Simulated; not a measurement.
# PbS2: the cost of one run

Method: DFT PBE with spin–orbit coupling, plane waves, PAW.

8 further runs of the same task are left out: 1 that didn't finish, 7 set aside as unsound or not needed.

**1. The starting structure**

It takes space group Fm-3m (No. 225, cubic). Conventional cell: a = 6.782 Å, b = 6.782 Å, c = 6.782 Å, α = 90.00°, β = 90.00°, γ = 90.00°. Pb (site symmetry m-3m) is surrounded by 8 S at 2.94 Å. Around S (site symmetry -43m) lie 4 Pb at 2.94 Å.

As a file:

```
CELL_PARAMETERS angstrom
0.00000 3.39102 3.39102
3.39102 0.00000 3.39102
3.39102 3.39102 0.00000
ATOMIC_POSITIONS crystal
Pb 0.00000 0.00000 0.00000
S 0.25000 0.25000 0.25000
S 0.75000 0.75000 0.75000
```

This cell comes from an earlier session at PBE, without spin–orbit coupling: 25.996 Å³/atom at 0.04 GPa, on a 10×10×10 mesh, no gap.

**2. Spin-orbit coupling: bands, spin texture, Fermi surface**

Contents of input.yaml:

```yaml
crystal:
  lattice:
    - [0.0, 3.3910162516, 3.3910162516]
    - [3.3910162516, 0.0, 3.3910162516]
    - [3.3910162516, 3.3910162516, 0.0]
  atoms:
    - { symbol: Pb, position: [0.0, 0.0, 0.0] }
    - { symbol: S, position: [0.25, 0.25, 0.25] }
    - { symbol: S, position: [0.75, 0.75, 0.75] }
basis:
  ecutwfc: 420
  ecutrho_ratio: 4
kpoints:
  mp_grid: { grid: [6, 6, 6] }
  band_path:
    path:
      - [[0.0, 0.0, 0.0], [0.5, 0.0, 0.5], [0.625, 0.25, 0.625]]
      - [[0.375, 0.375, 0.75], [0.0, 0.0, 0.0], [0.5, 0.5, 0.5], [0.5, 0.25, 0.75], [0.5, 0.0, 0.5]]
    npoints: 10
hamiltonian:
  xc: pbe
scf:
  occupations: { method: gaussian, width: 0.05 }
output:
  forces: true
  stress: true
  eigenvalues: true
  populations: true
  eigenstates:
    nscf_kmesh: { grid: [12, 12, 12] }
    de_dk: true
    e_range: [-2.5, 2.5]
  write_density: true
  write_potential: true
  elf: true
  volumetric_format: npy
magnetization:
  noncollinear: true
  spin_orbit: true
```

On the command line:

```console
> dft run input.yaml --threads 4 --pin off --max-ram 9216MiB --backend cpu --events-out ev --progress --plain --runs-dir out
```

What time and memory should one allow on 4 threads of Intel Xeon at 2.70GHz, shared host?

About 24 s, with a peak of 0.66 GiB.
